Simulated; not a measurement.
# Cu2S: the cost of one run

Program: an electronic-structure code. Level of theory: DFT PBEsol, scalar-relativistic, plane waves, PAW. These are calculated values, not measurements.

## Step 1: The starting structure

It takes space group Fm-3m (No. 225, cubic). Conventional cell: a = 5.553 Å, b = 5.553 Å, c = 5.553 Å, α = 90.00°, β = 90.00°, γ = 90.00°. Around Cu (site symmetry -43m) lie 4 S at 2.40 Å. Around S (site symmetry m-3m) lie 8 Cu at 2.40 Å.

Coordinates:

```xyz
3
Lattice="0.0000 2.7765 2.7765 2.7765 0.0000 2.7765 2.7765 2.7765 0.0000" Properties=species:S:1:pos:R:3 pbc="T T T"
Cu    4.1647    4.1647    4.1647
Cu    1.3882    1.3882    1.3882
S     0.0000    0.0000    0.0000
```

The structure comes from the Materials Project (structure only).

## Step 2: Reference: the cell as listed

input.yaml reads:

```yaml
crystal:
  lattice:
    - [0.0, 2.776478, 2.776478]
    - [2.776478, 0.0, 2.776478]
    - [2.776478, 2.776478, 0.0]
  atoms:
    - { symbol: Cu, position: [0.75, 0.75, 0.75], spin: 1.0 }
    - { symbol: Cu, position: [0.25, 0.25, 0.25], spin: 1.0 }
    - { symbol: S, position: [0.0, 0.0, 0.0] }
basis:
  ecutwfc: 420
kpoints:
  mp_grid: { grid: [14, 14, 14] }
hamiltonian:
  xc: pbesol
scf:
  occupations: { method: gaussian, width: 0.1 }
output:
  forces: true
  stress: true
  eigenvalues: true
  populations: true
magnetization:
  spin_polarized: true
```

What time and memory should one allow on 1 thread of an x86-64 CPU, shared host?

About 10 s, with a peak of 0.49 GiB.
